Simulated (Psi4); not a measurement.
# CH3BeF (BeMeF) at wB97M-V/aug-cc-pVDZ

Aim: the energy change on altering one bond length of CH3BeF (BeMeF) at wB97M-V/aug-cc-pVDZ, from 2 runs. 

The calculation is run with Psi4 1.11.

2 further runs of the same task are left out: 2 set aside as unsound or not needed.

## 1. Starting point

The species is CH3BeF (6 atoms), meant as a singlet with charge 0. As SMILES, `[CH3][Be][F]`. Geometry: a GFN2-xTB relaxation, a rough one for these elements and not checked as a minimum.

Bond lengths: Be1–C2 1.721 Å, Be1–F6 1.377 Å, C2–H3 1.088 Å, C2–H4 1.089 Å, C2–H5 1.089 Å. Angles: C2–Be1–F6 179.4°, Be1–C2–H3 114.2°, Be1–C2–H4 113.8°, Be1–C2–H5 113.7°, H3–C2–H4 104.7°, H3–C2–H5 104.7°, H4–C2–H5 104.7°.

## 2. The energy at wB97M-V/aug-cc-pVDZ

Input file calc.inp:

```
memory 1600 mb

molecule {
  0 1
  Be    -0.009510     0.008170    -1.137940
  C      0.001990     0.000990     0.582560
  H     -0.430090     0.890600     1.034950
  H      0.998760    -0.072200     1.014320
  H     -0.550320    -0.828800     1.020830
  F     -0.010840     0.001240    -2.514720
  symmetry c1
  no_reorient
  no_com
}

set globals {
  basis aug-cc-pVDZ
  reference rks
  puream true
  e_convergence 1e-09
  d_convergence 1e-08
  scf_type pk
  dft_radial_points 99
  dft_spherical_points 590
}

e_tot, wfn = energy('wb97m-v', return_wfn=True)
```

Started as:

```
$ psi4 -i calc.inp -o calc.out -n 1
```

calc.out:

```text
[...]
  Running in c1 symmetry.
[...]
  Nuclear repulsion =   46.673030578123935
[...]
  Multiplicity = 1
[...]
  Nalpha       = 11
  Nbeta        = 11
[...]
    Number of basis functions: 96
[...]
   @RKS iter   1:  -154.26775979290085   -7.89192e-01   8.11821e-03 ADIIS/DIIS
[...]
   @RKS iter  10:  -154.54441344014529   -1.13971e-11   5.49677e-09 DIIS
[...]
    Orbital Energies [Eh]
    ---------------------
    Doubly Occupied:
       1A    -24.901743     2A    -10.326188     3A     -4.174434
       4A     -1.296115     5A     -0.797952     6A     -0.577776
       7A     -0.529936     8A     -0.529933     9A     -0.486973
      10A     -0.486768    11A     -0.416930
[...]
  @RKS Final Energy:  -154.54441344014529
   => Energetics <=
    Nuclear Repulsion Energy =             46.6730305781239352
    One-Electron Energy =                -304.5774079454517960
    Two-Electron Energy =                 117.4124447182293238
    DFT Exchange-Correlation Energy =     -14.1443294468869514
    Empirical Dispersion Energy =           0.0000000000000000
    VV10 Nonlocal Energy =                  0.0918486558402103
    Total Energy =                       -154.5444134401452914
[...]
 Multipole Moments:
 ------------------------------------------------------------------------------------
     Multipole            Electronic (a.u.)      Nuclear  (a.u.)        Total (a.u.)
 ------------------------------------------------------------------------------------
 L = 1.  Multiply by 2.5417464519 to convert [e a0] to [Debye]
 Dipole X            :          0.1958969           -0.1990071           -0.0031101
 Dipole Y            :         -0.0668518            0.0744174            0.0075657
 Dipole Z            :         39.4422880          -38.9638472            0.4784407
 Magnitude           :                                                    0.4785107
[...]
```

Wall time 2.2 min (1 thread of Intel Xeon Platinum 8259CL at 2.50GHz (Skylake/Cascade Lake), shared host); peak memory 0.95 GiB.

## 3. The distorted shape

Input file ch3bef.py:

```python
import psi4

psi4.set_memory('1600 MB')
psi4.set_num_threads(1)
psi4.core.set_output_file('psi4.out', False)

molecule = psi4.geometry("""
Be
C 1 1.720553
H 2 1.087546 1 114.19801
H 2 1.088726 3 104.70058 1 125.07344
H 2 1.6333 3 104.73873 4 109.87996
F 1 1.376798 4 154.8592 2 -178.81674
symmetry c1
no_reorient
no_com
""")

psi4.set_options({
    'basis': 'aug-cc-pVDZ',
    'puream': True,
    'e_convergence': 1e-09,
    'd_convergence': 1e-08,
    'scf_type': 'pk',
    'dft_radial_points': 99,
    'dft_spherical_points': 590,
})

e_tot = psi4.energy('wb97m-v')
print(f'wb97m-v energy: {e_tot:.10f} Eh')
```

Started as:

```
$ python ch3bef.py
```

psi4.out:

```text
[...]
  Running in c1 symmetry.
[...]
  Nuclear repulsion =   45.317925541270505
[...]
  Multiplicity = 1
[...]
  Nalpha       = 11
  Nbeta        = 11
[...]
    Number of basis functions: 96
[...]
   @RKS iter   1:  -154.15865218012323   -8.58323e-01   8.21933e-03 DIIS/ADIIS
[...]
   @RKS iter  11:  -154.47279978566266   -2.44427e-12   3.47756e-09 DIIS
[...]
    Orbital Energies [Eh]
    ---------------------
    Doubly Occupied:
       1A    -24.904842     2A    -10.370555     3A     -4.181843
       4A     -1.299210     5A     -0.779675     6A     -0.580867
       7A     -0.533128     8A     -0.532208     9A     -0.496599
      10A     -0.441339    11A     -0.401304
[...]
  @RKS Final Energy:  -154.47279978566266
   => Energetics <=
    Nuclear Repulsion Energy =             45.3179255412705047
    One-Electron Energy =                -301.7899902136750825
    Two-Electron Energy =                 115.9501827317023697
    DFT Exchange-Correlation Energy =     -14.0426564725145617
    Empirical Dispersion Energy =           0.0000000000000000
    VV10 Nonlocal Energy =                  0.0917386275541342
    Total Energy =                       -154.4727997856626587
[...]
 Multipole Moments:
 ------------------------------------------------------------------------------------
     Multipole            Electronic (a.u.)      Nuclear  (a.u.)        Total (a.u.)
 ------------------------------------------------------------------------------------
 L = 1.  Multiply by 2.5417464519 to convert [e a0] to [Debye]
 Dipole X            :         -0.5703948            0.3971495           -0.1732453
 Dipole Y            :         -0.3299129            0.2171648           -0.1127481
 Dipole Z            :         -7.1627949            7.5563130            0.3935181
 Magnitude           :                                                    0.4445026
[...]
```

On the terminal:

```text
wb97m-v energy: -154.4727997857 Eh
```

Wall time 2.5 min (1 thread of Intel Xeon Platinum 8259CL at 2.50GHz (Skylake/Cascade Lake), shared host); peak memory 0.95 GiB.

## 4. Results

Level: wB97M-V/aug-cc-pVDZ.

```
                                                         quantity          value
                                        first shape: total energy  -154.54441 Eh
                                       first shape: dipole moment         1.22 D
                                         first shape: HOMO energy      -11.35 eV
                                         first shape: LUMO energy        0.16 eV
                                       first shape: HOMO–LUMO gap       11.51 eV
                                    distorted shape: total energy  -154.47280 Eh
                                   distorted shape: dipole moment         1.13 D
                                     distorted shape: HOMO energy      -10.92 eV
                                     distorted shape: LUMO energy       -0.03 eV
                                   distorted shape: HOMO–LUMO gap       10.89 eV
energy change with the C2–H5 bond stretched from 1.089 to 1.633 Å       1.949 eV
```

**Reading.** With the C2–H5 bond stretched from 1.089 to 1.633 Å the energy rises by 1.95 eV (188 kJ/mol). The first shape isn't relaxed at this level, so the change isn't measured from a minimum.
